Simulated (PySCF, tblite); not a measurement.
# C₈H₉NO: Lewis adducts, NMR shifts

What do calculations give for the Lewis adducts, NMR shifts of C₈H₉NO (`O=CNCc1ccccc1`)?

Programs: tblite 0.8.0 and PySCF 2.14.0, with routines of our own; each step states its level. All values are computed. Atoms count from 0.

## Step 1: The system as given

19 atoms, charge 0, multiplicity 1; geometry from: start built from the parent or by distance geometry.

## Step 2: Geometry optimisation with GFN2-xTB

The job: settings as JSON, then the geometry in Å.

```
{"job": {"kind": "relax", "xc": "GFN2-xTB", "basis": "xTB"}, "charge": 0, "multiplicity": 1}
O     -2.886200    -0.635500    -1.910300
C     -2.828100     0.410300    -1.277600
N     -2.165500     0.536700    -0.047300
C     -1.440200    -0.519500     0.535700
C      0.040400    -0.317300     0.405900
C      0.795300     0.237300     1.424400
C      2.175600     0.463300     1.254800
C      2.803900     0.141300     0.064100
C      2.051500    -0.416600    -0.984200
C      0.665100    -0.632100    -0.812400
H     -3.273600     1.345900    -1.600800
H     -2.078900     1.466900     0.330200
H     -1.719000    -0.555400     1.634400
H     -1.718600    -1.501900     0.117500
H      0.333300     0.517100     2.381100
H      2.754800     0.883400     2.098100
H      3.859300     0.308400    -0.067300
H      2.517700    -0.672300    -1.929400
H      0.093500    -1.041600    -1.631900
```

The run is started by

```console
OMP_NUM_THREADS=1 python redox_run.py task.json out
```

The driver reads the jobs from task.json and runs them one after another.

Log:

```text
step      E/eV     max force
  0    -780.52458    3.320
  1    -780.70868    1.316
  2    -780.73279    0.836
  3    -780.74547    0.375
  4    -780.75312    0.214
  5    -780.75647    0.133
  6    -780.75749    0.111
  7    -780.75953    0.082
  8    -780.76040    0.077
  9    -780.76100    0.061
 10    -780.76136    0.049
 11    -780.76175    0.051
 12    -780.76214    0.046
 13    -780.76247    0.044
 14    -780.76272    0.040
 15    -780.76291    0.042
 16    -780.76310    0.031
 17    -780.76324    0.028
 18    -780.76333    0.022
 19    -780.76339    0.018
 20    -780.76343    0.016
 21    -780.76347    0.016
 22    -780.76349    0.010
 23    -780.76351    0.009
```

The steps of the relaxation:

| step | energy from step 0 (eV) | largest force (eV/Å) |
| --- | --- | --- |
| 0 | 0.0000 | 3.3202 |
| 1 | -0.1841 | 1.3158 |
| 2 | -0.2082 | 0.8357 |
| 3 | -0.2209 | 0.3753 |
| 4 | -0.2285 | 0.2137 |
| 5 | -0.2319 | 0.1328 |
| 6 | -0.2329 | 0.1112 |
| 7 | -0.2350 | 0.0823 |
| 8 | -0.2358 | 0.0769 |
| 9 | -0.2364 | 0.0608 |
| 10 | -0.2368 | 0.0492 |
| 11 | -0.2372 | 0.0508 |
| 12 | -0.2376 | 0.0464 |
| 13 | -0.2379 | 0.0436 |
| 14 | -0.2381 | 0.0399 |
| 15 | -0.2383 | 0.0418 |
| 16 | -0.2385 | 0.0313 |
| 17 | -0.2387 | 0.0278 |
| 18 | -0.2387 | 0.0216 |
| 19 | -0.2388 | 0.0177 |
| 20 | -0.2388 | 0.0157 |
| 21 | -0.2389 | 0.0157 |
| 22 | -0.2389 | 0.0103 |
| 23 | -0.2389 | 0.0094 |

Distances of close pairs at the start and the end, largest changes first:

| bond | before (Å) | after (Å) | change (Å) |
| --- | --- | --- | --- |
| C1–N2 | 1.403 | 1.345 | -0.059 |
| N2–C3 | 1.408 | 1.453 | +0.045 |
| C3–H12 | 1.134 | 1.094 | -0.040 |
| C8–C9 | 1.414 | 1.383 | -0.030 |
| C6–H15 | 1.106 | 1.080 | -0.026 |
| C5–C6 | 1.409 | 1.384 | -0.025 |
| C1–H10 | 1.085 | 1.107 | +0.022 |
| C7–C8 | 1.406 | 1.385 | -0.021 |

The next job starts from the end point, and lists it.

## Step 3: Harmonic vibrations with GFN2-xTB

The job: settings as JSON, then the geometry in Å.

```
{"job": {"kind": "ir", "xc": "GFN2-xTB", "basis": "xTB"}, "charge": 0, "multiplicity": 1}
O     -2.878670    -0.645485    -1.867774
C     -2.797557     0.389604    -1.255927
N     -2.172669     0.552168    -0.076607
C     -1.426492    -0.521202     0.557975
C      0.057571    -0.311796     0.401590
C      0.812549     0.237455     1.428719
C      2.168919     0.457703     1.260773
C      2.780631     0.134625     0.061862
C      2.031231    -0.406350    -0.969989
C      0.676208    -0.627414    -0.802177
H     -3.265366     1.329549    -1.606825
H     -2.086570     1.472378     0.323992
H     -1.702090    -0.568429     1.615648
H     -1.736889    -1.441403     0.057444
H      0.338604     0.487605     2.367996
H      2.748261     0.882964     2.067157
H      3.839674     0.303220    -0.067530
H      2.505149    -0.658069    -1.907095
H      0.087898    -1.048623    -1.604154
```

Log:

```text
mode    cm-1     km/mol
  1      22.7      3.97
  2      33.5      6.95
  3     111.5      9.37
  4     214.4      7.91
  5     240.4     26.27
  6     321.8     18.77
  7     366.5      8.59
  8     370.6      0.07
  9     475.1      6.54
 10     513.9     66.95
 11     568.2      5.95
 12     591.9      0.12
 13     672.9      6.92
 14     706.9      5.68
 15     758.3     20.94
 16     824.5      3.45
 17     880.2      0.06
 18     905.9      0.57
 19     924.4      6.44
 20     931.3      0.20
 21     935.0      0.07
 22     959.7     14.52
 23     988.7      1.62
 24    1018.9      1.78
 25    1084.8      0.09
 26    1123.3      2.38
 27    1170.6      6.24
 28    1182.5      0.03
 29    1198.3      0.06
 30    1200.0     58.26
 31    1226.7      0.59
 32    1289.0      2.74
 33    1305.8      3.53
 34    1325.6      1.07
 35    1376.8      1.63
 36    1417.3    120.99
 37    1441.0      4.41
 38    1442.3      0.60
 39    1477.9      1.92
 40    1593.9      0.17
 41    1603.4      2.83
 42    1770.1    554.33
 43    2762.0    173.69
 44    2948.9     36.43
 45    2985.1      5.18
 46    3064.8     24.36
 47    3076.5      6.38
 48    3082.8     36.41
 49    3089.4     67.13
 50    3095.8     29.54
 51    3460.8      4.47
ZPE 395.561  H(298)-E 422.195  G(298)-E 305.258 kJ/mol  S 392.21 J/(mol K)
```

Which atoms move in the most intense modes:

| cm⁻¹ | km/mol | atoms |
| --- | --- | --- |
| 514 | 67.0 | H11 82 % |
| 1200 | 58.3 | H11 24 %, H12 17 %, N2 14 %, C1 14 % |
| 1417 | 121.0 | N2 35 %, H11 24 %, C1 16 % |
| 1770 | 554.3 | C1 63 %, O0 34 % |
| 2762 | 173.7 | H10 94 % |
| 2949 | 36.4 | H12 93 % |
| 3083 | 36.4 | H17 36 %, H15 29 %, H18 22 % |
| 3089 | 67.1 | H18 38 %, H15 29 %, H16 23 % |

## Step 4: Relaxing the molecule at PBE0-D3(BJ)/ma-def2-SVP

The job, as its differences from that of step 3:

```diff
@@ -1,2 +1,2 @@
-{"job": {"kind": "ir", "xc": "GFN2-xTB", "basis": "xTB"}, "charge": 0, "multiplicity": 1}
+{"job": {"xc": "PBE0", "basis": "ma-def2-SVP", "d3": "d3bj", "grid": 1, "kind": "geom"}, "charge": 0, "multiplicity": 1}
 O     -2.878670    -0.645485    -1.867774
```

Log:

```text
step   0  E = -439.45908516  max force = 0.012032
step   1  E = -439.46095892  max force = 0.003130
step   2  E = -439.46103133  max force = 0.000391
step   3  E = -439.46109668  max force = 0.001895
step   4  E = -439.46116441  max force = 0.002105
step   5  E = -439.46119821  max force = 0.000750
step   6  E = -439.46120317  max force = 0.000078
optimisation converged
```

Run time: 3 min. Hardware: 1 thread of Arm Neoverse V1, shared host; peak memory 1 GiB.

Relaxation path:

| step | energy from step 0 (eV) | largest force component (eV/Å) |
| --- | --- | --- |
| 0 | 0.0000 | 0.6187 |
| 1 | -0.0510 | 0.1610 |
| 2 | -0.0530 | 0.0201 |
| 3 | -0.0547 | 0.0974 |
| 4 | -0.0566 | 0.1082 |
| 5 | -0.0575 | 0.0386 |
| 6 | -0.0576 | 0.0040 |

Distances of close pairs at the start and the end, largest changes first:

| bond | before (Å) | after (Å) | change (Å) |
| --- | --- | --- | --- |
| C9–H18 | 1.080 | 1.094 | +0.014 |
| C8–H17 | 1.080 | 1.093 | +0.013 |
| C5–H14 | 1.081 | 1.094 | +0.013 |
| C6–H15 | 1.080 | 1.093 | +0.013 |
| C7–H16 | 1.080 | 1.093 | +0.012 |
| C5–C6 | 1.384 | 1.396 | +0.012 |
| C7–C8 | 1.385 | 1.397 | +0.011 |
| C4–C9 | 1.390 | 1.401 | +0.011 |

The end geometry stands in the next job.

| at the end point | value |
| --- | --- |
| point group (found at 0.08 Å tolerance) | C1 |
| rotational constants (GHz, main isotopes) | 3.330, 0.768, 0.661 |
| dipole moment (D) | 3.78 |

## Step 5: Single point (C₈H₉NO): wB97X-D3(BJ)/ma-def2-SVP

Geometry: PBE0-D3(BJ)/ma-def2-SVP.

The job: settings as JSON, then the geometry in Å.

```
{"job": {"kind": "sp", "xc": "wB97X", "basis": "ma-def2-SVP", "d3": "d3bj", "grid": 2}, "charge": 0, "multiplicity": 1}
O     -2.917924    -0.821149    -1.740802
C     -2.854197     0.295242    -1.271870
N     -2.195181     0.629481    -0.136917
C     -1.433433    -0.322512     0.643698
C      0.056905    -0.214268     0.432202
C      0.909861     0.133211     1.482490
C      2.286894     0.237641     1.277730
C      2.823252    -0.003833     0.014950
C      1.977707    -0.352105    -1.040852
C      0.605062    -0.457072    -0.834102
H     -3.354874     1.172354    -1.744282
H     -2.140956     1.610672     0.106121
H     -1.673312    -0.191433     1.710045
H     -1.787968    -1.319829     0.343468
H      0.493110     0.322356     2.476340
H      2.941582     0.509809     2.109240
H      3.900589     0.076636    -0.148653
H      2.393463    -0.549165    -2.032052
H     -0.055458    -0.738355    -1.659142
```

Log:

```text
coarse grid: 16416 points
cycle   1  E = -439.9213827755  dE =  2.178e+00  |g| = 8.288e-01  |ddm| = 9.378e+00
cycle   2  E = -439.8011092175  dE =  1.203e-01  |g| = 1.222e+00  |ddm| = 4.845e+00
cycle   3  E = -440.0802745977  dE = -2.792e-01  |g| = 6.835e-02  |ddm| = 3.164e+00
cycle   4  E = -440.0813067392  dE = -1.032e-03  |g| = 4.550e-02  |ddm| = 3.024e-01
cycle   5  E = -440.0817516590  dE = -4.449e-04  |g| = 7.287e-03  |ddm| = 1.088e-01
cycle   6  E = -440.0817739891  dE = -2.233e-05  |g| = 3.179e-03  |ddm| = 3.782e-02
cycle   7  E = -440.0817780894  dE = -4.100e-06  |g| = 1.120e-03  |ddm| = 1.783e-02
final grid: 160216 points
cycle   8  E = -440.1383993030  dE = -2.247e-05  |g| = 6.041e-03  |ddm| = 1.308e-01
cycle   9  E = -440.1383951301  dE =  4.173e-06  |g| = 8.061e-03  |ddm| = 2.902e-02
cycle  10  E = -440.1384068224  dE = -1.169e-05  |g| = 4.499e-04  |ddm| = 1.429e-02
cycle  11  E = -440.1384068891  dE = -6.671e-08  |g| = 2.330e-04  |ddm| = 1.623e-03
cycle  12  E = -440.1384069090  dE = -1.983e-08  |g| = 5.378e-05  |ddm| = 1.118e-03
cycle  13  E = -440.1384069106  dE = -1.598e-09  |g| = 3.319e-05  |ddm| = 3.195e-04
converged SCF energy = -440.1384069106
```

Wall time 22 s (1 thread of Arm Neoverse V1, shared host); peak memory 1.1 GiB.

## Step 6: Relaxing the molecule with GFN2-xTB

This step treats C₈H₁₀NO−, `[O-]CNCc1ccccc1`.

The job: settings as JSON, then the geometry in Å.

```
{"job": {"kind": "relax", "xc": "GFN2-xTB", "basis": "xTB"}, "charge": -1, "multiplicity": 1}
O     -2.901700    -0.827300    -1.746100
C     -2.864900     0.303900    -1.294900
N     -2.177700     0.621900    -0.133700
C     -1.435900    -0.307900     0.623100
C      0.053700    -0.218100     0.443500
C      0.898900     0.131500     1.473700
C      2.287300     0.243500     1.266700
C      2.834700     0.005200     0.020000
C      1.986700    -0.358900    -1.042100
C      0.595700    -0.459800    -0.828800
H     -3.361800     1.168400    -1.751200
H     -2.149400     1.604000     0.106000
H     -1.684500    -0.189100     1.726600
H     -1.780500    -1.321700     0.334600
H      0.485600     0.339300     2.476800
H      2.935200     0.511700     2.130200
H      3.901800     0.082800    -0.145700
H      2.389900    -0.560600    -2.035500
H     -0.057500    -0.732500    -1.650800
H     -2.026100     0.336900    -2.000300
```

Log:

```text
step      E/eV     max force
  0    -795.25223   12.960
  1    -797.14148    5.912
  2    -797.93911    3.239
  3    -798.63759    2.454
  4    -798.75360    1.131
  5    -798.81577    1.205
  6    -798.85720    0.376
  7    -798.86452    0.314
  8    -798.87266    0.296
  9    -798.88045    0.362
 10    -798.89310    0.416
 11    -798.90483    0.324
 12    -798.91677    0.239
 13    -798.92616    0.279
 14    -798.93410    0.278
 15    -798.94056    0.239
 16    -798.94668    0.237
 17    -798.95317    0.232
 18    -798.95958    0.244
 19    -798.96530    0.210
 20    -798.97023    0.201
 21    -798.97506    0.215
 22    -798.97965    0.145
 23    -798.98243    0.129
 24    -798.98395    0.088
 25    -798.98485    0.094
 26    -798.98565    0.084
 27    -798.98667    0.101
 28    -798.98794    0.107
 29    -798.98940    0.094
 30    -798.99090    0.085
 31    -798.99227    0.077
 32    -798.99342    0.077
 33    -798.99438    0.066
 34    -798.99525    0.074
 35    -798.99609    0.069
 36    -798.99686    0.064
 37    -798.99743    0.057
 38    -798.99778    0.038
 39    -798.99804    0.037
 40    -798.99828    0.038
 41    -798.99847    0.039
 42    -798.99861    0.025
 43    -798.99871    0.023
 44    -798.99880    0.025
 45    -798.99887    0.027
 46    -798.99892    0.018
 47    -798.99895    0.011
 48    -798.99897    0.014
 49    -798.99900    0.021
 50    -798.99903    0.020
 51    -798.99906    0.010
 52    -798.99908    0.010
```

Relaxation path: (not every step is listed)

| step | energy from step 0 (eV) | largest force (eV/Å) |
| --- | --- | --- |
| 0 | 0.0000 | 12.9603 |
| 1 | -1.8892 | 5.9123 |
| 2 | -2.6869 | 3.2388 |
| 3 | -3.3854 | 2.4539 |
| 4 | -3.5014 | 1.1313 |
| 5 | -3.5635 | 1.2050 |
| 6 | -3.6050 | 0.3755 |
| 7 | -3.6123 | 0.3144 |
| 8 | -3.6204 | 0.2956 |
| 11 | -3.6526 | 0.3237 |
| 14 | -3.6819 | 0.2782 |
| 17 | -3.7009 | 0.2322 |
| 20 | -3.7180 | 0.2010 |
| 23 | -3.7302 | 0.1286 |
| 26 | -3.7334 | 0.0836 |
| 29 | -3.7372 | 0.0938 |
| 32 | -3.7412 | 0.0766 |
| 35 | -3.7439 | 0.0692 |
| 38 | -3.7455 | 0.0381 |
| 41 | -3.7462 | 0.0388 |
| 44 | -3.7466 | 0.0248 |
| 47 | -3.7467 | 0.0109 |
| 48 | -3.7467 | 0.0136 |
| 49 | -3.7468 | 0.0214 |
| 50 | -3.7468 | 0.0201 |
| 51 | -3.7468 | 0.0103 |
| 52 | -3.7468 | 0.0098 |

Close pairs (by a distance rule), those that changed most:

| bond | before (Å) | after (Å) | change (Å) |
| --- | --- | --- | --- |
| C1–N2 | 1.386 | 1.536 | +0.150 |
| O0–C1 | 1.218 | 1.283 | +0.065 |
| C1–H19 | 1.096 | 1.157 | +0.061 |
| C1–H10 | 1.097 | 1.139 | +0.043 |
| N2–C3 | 1.410 | 1.451 | +0.042 |
| C3–H12 | 1.137 | 1.100 | -0.037 |
| C8–C9 | 1.411 | 1.380 | -0.031 |
| C6–H15 | 1.112 | 1.084 | -0.028 |

The end geometry stands in the next job.

## Step 7: Infrared spectrum with GFN2-xTB

The job: settings as JSON, then the geometry in Å.

```
{"job": {"kind": "ir", "xc": "GFN2-xTB", "basis": "xTB"}, "charge": -1, "multiplicity": 1}
O     -2.875826    -0.951583    -1.538228
C     -2.660304     0.306644    -1.408502
N     -2.180423     0.729333    -0.011745
C     -1.463548    -0.348419     0.644951
C      0.015999    -0.271389     0.460326
C      0.868629     0.130518     1.486624
C      2.225833     0.280468     1.267226
C      2.759816     0.038834     0.011554
C      1.922430    -0.366178    -1.018681
C      0.569375    -0.523925    -0.796851
H     -3.569043     0.980282    -1.542916
H     -1.599006     1.560206    -0.096005
H     -1.720863    -0.359750     1.714617
H     -1.884716    -1.241642     0.141295
H      0.458156     0.326337     2.469826
H      2.874845     0.589657     2.078679
H      3.821809     0.162491    -0.161817
H      2.337782    -0.564341    -1.999217
H     -0.092556    -0.846394    -1.585872
H     -1.878985     0.741938    -2.142893
```

Log:

```text
mode    cm-1     km/mol
  1     -24.1      6.08
  2      52.4     10.38
  3     116.7      0.41
  4     147.9      8.22
  5     236.7     22.65
  6     282.9      3.10
  7     370.9      1.60
  8     385.2     25.44
  9     473.5      3.44
 10     536.0      9.83
 11     567.0     21.98
 12     591.3      2.27
 13     665.5      3.66
 14     732.6     77.69
 15     755.7     12.96
 16     796.7     26.46
 17     848.8     47.36
 18     870.4      1.32
 19     883.5      1.20
 20     917.1      0.05
 21     931.6      0.68
 22     981.5     10.30
 23     986.4      2.14
 24    1062.3     56.44
 25    1079.9     20.39
 26    1081.0     33.07
 27    1118.2      3.89
 28    1165.2     79.64
 29    1183.3      0.53
 30    1193.2     16.08
 31    1229.7     33.84
 32    1243.8    104.64
 33    1253.6     85.05
 34    1264.8     43.92
 35    1298.2      1.10
 36    1336.7      1.83
 37    1359.9     66.81
 38    1376.1    127.26
 39    1440.4     19.93
 40    1443.9      2.65
 41    1472.8     15.61
 42    1517.0    189.69
 43    1564.8      0.57
 44    1591.3    168.76
 45    2101.1    469.39
 46    2395.4    821.91
 47    2755.9     69.19
 48    2844.3    143.63
 49    3019.0     31.92
 50    3031.0     50.48
 51    3040.8    204.97
 52    3049.5    121.87
 53    3105.5      7.10
 54    3312.6     58.90
ZPE 413.223  H(298)-E 440.233  G(298)-E 322.704 kJ/mol  S 394.19 J/(mol K)
```

Which atoms move in the most intense modes:

| cm⁻¹ | km/mol | atoms |
| --- | --- | --- |
| 1376 | 127.3 | H19 35 %, H10 20 %, H11 14 %, C1 10 % |
| 1517 | 189.7 | H19 49 %, H10 42 % |
| 1591 | 168.8 | C9 24 %, C6 23 %, C8 18 %, C5 17 % |
| 2101 | 469.4 | H19 79 %, H10 15 % |
| 2395 | 821.9 | H10 81 %, H19 16 % |
| 2844 | 143.6 | H12 94 % |
| 3041 | 205.0 | H14 57 %, H17 26 % |
| 3050 | 121.9 | H16 34 %, H17 26 %, H14 18 %, H15 14 % |

## Step 8: Geometry optimisation at PBE0-D3(BJ)/ma-def2-SVP

This step treats C₈H₁₀NO−, `[O-]CNCc1ccccc1`.

The job, as its differences from that of step 7:

```diff
@@ -1,2 +1,2 @@
-{"job": {"kind": "ir", "xc": "GFN2-xTB", "basis": "xTB"}, "charge": -1, "multiplicity": 1}
+{"job": {"xc": "PBE0", "basis": "ma-def2-SVP", "d3": "d3bj", "grid": 1, "kind": "geom"}, "charge": -1, "multiplicity": 1}
 O     -2.875826    -0.951583    -1.538228
```

Log:

```text
step   0  E = -440.03635777  max force = 0.026340
step   1  E = -440.04021536  max force = 0.004231
step   2  E = -440.04148446  max force = 0.005055
step   3  E = -440.04180073  max force = 0.001574
step   4  E = -440.04187456  max force = 0.001300
step   5  E = -440.04189090  max force = 0.000270
step   6  E = -440.04189801  max force = 0.000575
step   7  E = -440.04189623  max force = 0.000458
step   8  E = -440.04189175  max force = 0.000394
step   9  E = -440.04189994  max force = 0.000253
optimisation converged
```

Run time: 4.7 min. Hardware: 1 thread of Arm Neoverse V1, shared host; peak memory 1.1 GiB.

Relaxation path:

| step | energy from step 0 (eV) | largest force component (eV/Å) |
| --- | --- | --- |
| 0 | 0.0000 | 1.3545 |
| 1 | -0.1050 | 0.2176 |
| 2 | -0.1395 | 0.2599 |
| 3 | -0.1481 | 0.0809 |
| 4 | -0.1501 | 0.0668 |
| 5 | -0.1506 | 0.0139 |
| 6 | -0.1508 | 0.0296 |
| 7 | -0.1507 | 0.0236 |
| 8 | -0.1506 | 0.0203 |
| 9 | -0.1508 | 0.0130 |

Distances of close pairs at the start and the end, largest changes first:

| bond | before (Å) | after (Å) | change (Å) |
| --- | --- | --- | --- |
| O0–C1 | 1.283 | 1.310 | +0.027 |
| C9–H18 | 1.079 | 1.103 | +0.024 |
| C3–C4 | 1.493 | 1.514 | +0.021 |
| C1–N2 | 1.536 | 1.519 | -0.017 |
| C5–C6 | 1.383 | 1.398 | +0.015 |
| C8–C9 | 1.380 | 1.394 | +0.013 |
| C5–H14 | 1.083 | 1.096 | +0.013 |
| C8–H17 | 1.083 | 1.095 | +0.012 |

The next job starts from the end point, and lists it.

| at the end point | value |
| --- | --- |
| point group (found at 0.08 Å tolerance) | C1 |
| rotational constants (GHz, main isotopes) | 2.860, 0.886, 0.732 |

## Step 9: Single point (C8H10NO−): wB97X-D3(BJ)/ma-def2-SVP

Geometry: PBE0-D3(BJ)/ma-def2-SVP.

The job: settings as JSON, then the geometry in Å.

```
{"job": {"kind": "sp", "xc": "wB97X", "basis": "ma-def2-SVP", "d3": "d3bj", "grid": 2}, "charge": -1, "multiplicity": 1}
O     -2.334401    -0.626769    -1.978251
C     -2.276436     0.603843    -1.532685
N     -2.343635     0.704850    -0.018038
C     -1.597455    -0.344878     0.645468
C     -0.095893    -0.301836     0.456872
C      0.770284     0.075558     1.489629
C      2.151658     0.143465     1.288992
C      2.687122    -0.165868     0.038441
C      1.829772    -0.539714    -1.001713
C      0.452293    -0.607634    -0.802027
H     -3.114665     1.288695    -1.867648
H     -1.981299     1.616753     0.264917
H     -1.825416    -0.332561     1.727745
H     -1.975577    -1.287829     0.217702
H      0.351942     0.318672     2.473033
H      2.811154     0.436609     2.112104
H      3.767672    -0.113126    -0.126940
H      2.244129    -0.779679    -1.986126
H     -0.262042    -0.891209    -1.593714
H     -1.324972     1.167998    -1.837534
```

Log:

```text
coarse grid: 17040 points
cycle   1  E = -440.4645002842  dE =  1.905e+00  |g| = 9.283e-01  |ddm| = 9.523e+00
cycle   2  E = -440.2157500611  dE =  2.488e-01  |g| = 1.462e+00  |ddm| = 2.793e+02
cycle   3  E = -440.6649841110  dE = -4.492e-01  |g| = 1.201e-01  |ddm| = 2.702e+02
cycle   4  E = -440.6681012781  dE = -3.117e-03  |g| = 6.592e-02  |ddm| = 2.826e+00
cycle   5  E = -440.6691165978  dE = -1.015e-03  |g| = 1.171e-02  |ddm| = 1.360e+00
cycle   6  E = -440.6691674944  dE = -5.090e-05  |g| = 4.810e-03  |ddm| = 6.194e-01
cycle   7  E = -440.6691773621  dE = -9.868e-06  |g| = 1.039e-03  |ddm| = 2.027e-01
final grid: 165584 points
cycle   8  E = -440.7263430616  dE = -2.894e-05  |g| = 4.549e-03  |ddm| = 2.232e-01
cycle   9  E = -440.7263424618  dE =  5.999e-07  |g| = 5.255e-03  |ddm| = 5.956e-02
cycle  10  E = -440.7263475883  dE = -5.127e-06  |g| = 4.644e-04  |ddm| = 3.823e-02
cycle  11  E = -440.7263476542  dE = -6.590e-08  |g| = 2.095e-04  |ddm| = 5.327e-03
cycle  12  E = -440.7263476718  dE = -1.762e-08  |g| = 5.272e-05  |ddm| = 3.891e-03
cycle  13  E = -440.7263476735  dE = -1.670e-09  |g| = 2.760e-05  |ddm| = 1.298e-03
converged SCF energy = -440.7263476735
```

Wall time 24 s (1 thread of Arm Neoverse V1, shared host); peak memory 1.1 GiB.

## Step 10: Single point (C8H10NO−): wB97X-D3(BJ)/ma-def2-SVP in dichloromethane

Geometry: PBE0-D3(BJ)/ma-def2-SVP.

The job, as its differences from that of step 9:

```diff
@@ -1,2 +1,2 @@
-{"job": {"kind": "sp", "xc": "wB97X", "basis": "ma-def2-SVP", "d3": "d3bj", "grid": 2}, "charge": -1, "multiplicity": 1}
+{"job": {"kind": "sp", "xc": "wB97X", "basis": "ma-def2-SVP", "d3": "d3bj", "grid": 2, "solvent": "dichloromethane"}, "charge": -1, "multiplicity": 1}
 O     -2.334401    -0.626769    -1.978251
```

Log:

```text
final grid: 165584 points
cycle   1  E = -440.8153023926  dE = -4.868e-03  |g| = 4.816e-02  |ddm| = 4.959e+00
cycle   2  E = -440.8157412884  dE = -4.389e-04  |g| = 4.440e-02  |ddm| = 6.973e-01
cycle   3  E = -440.8161708528  dE = -4.296e-04  |g| = 8.192e-03  |ddm| = 1.997e-01
cycle   4  E = -440.8162102583  dE = -3.941e-05  |g| = 4.581e-03  |ddm| = 1.249e-01
cycle   5  E = -440.8162182193  dE = -7.961e-06  |g| = 9.636e-04  |ddm| = 4.256e-02
cycle   6  E = -440.8162187975  dE = -5.782e-07  |g| = 3.948e-04  |ddm| = 9.891e-03
cycle   7  E = -440.8162189003  dE = -1.028e-07  |g| = 1.240e-04  |ddm| = 5.797e-03
cycle   8  E = -440.8162189145  dE = -1.425e-08  |g| = 3.482e-05  |ddm| = 2.355e-03
cycle   9  E = -440.8162189157  dE = -1.163e-09  |g| = 1.593e-05  |ddm| = 9.329e-04
converged SCF energy = -440.8162189157
```

Run time: 25 s. Hardware: 1 thread of Arm Neoverse V1, shared host; peak memory 1.4 GiB.

[end of part 1 of 2]
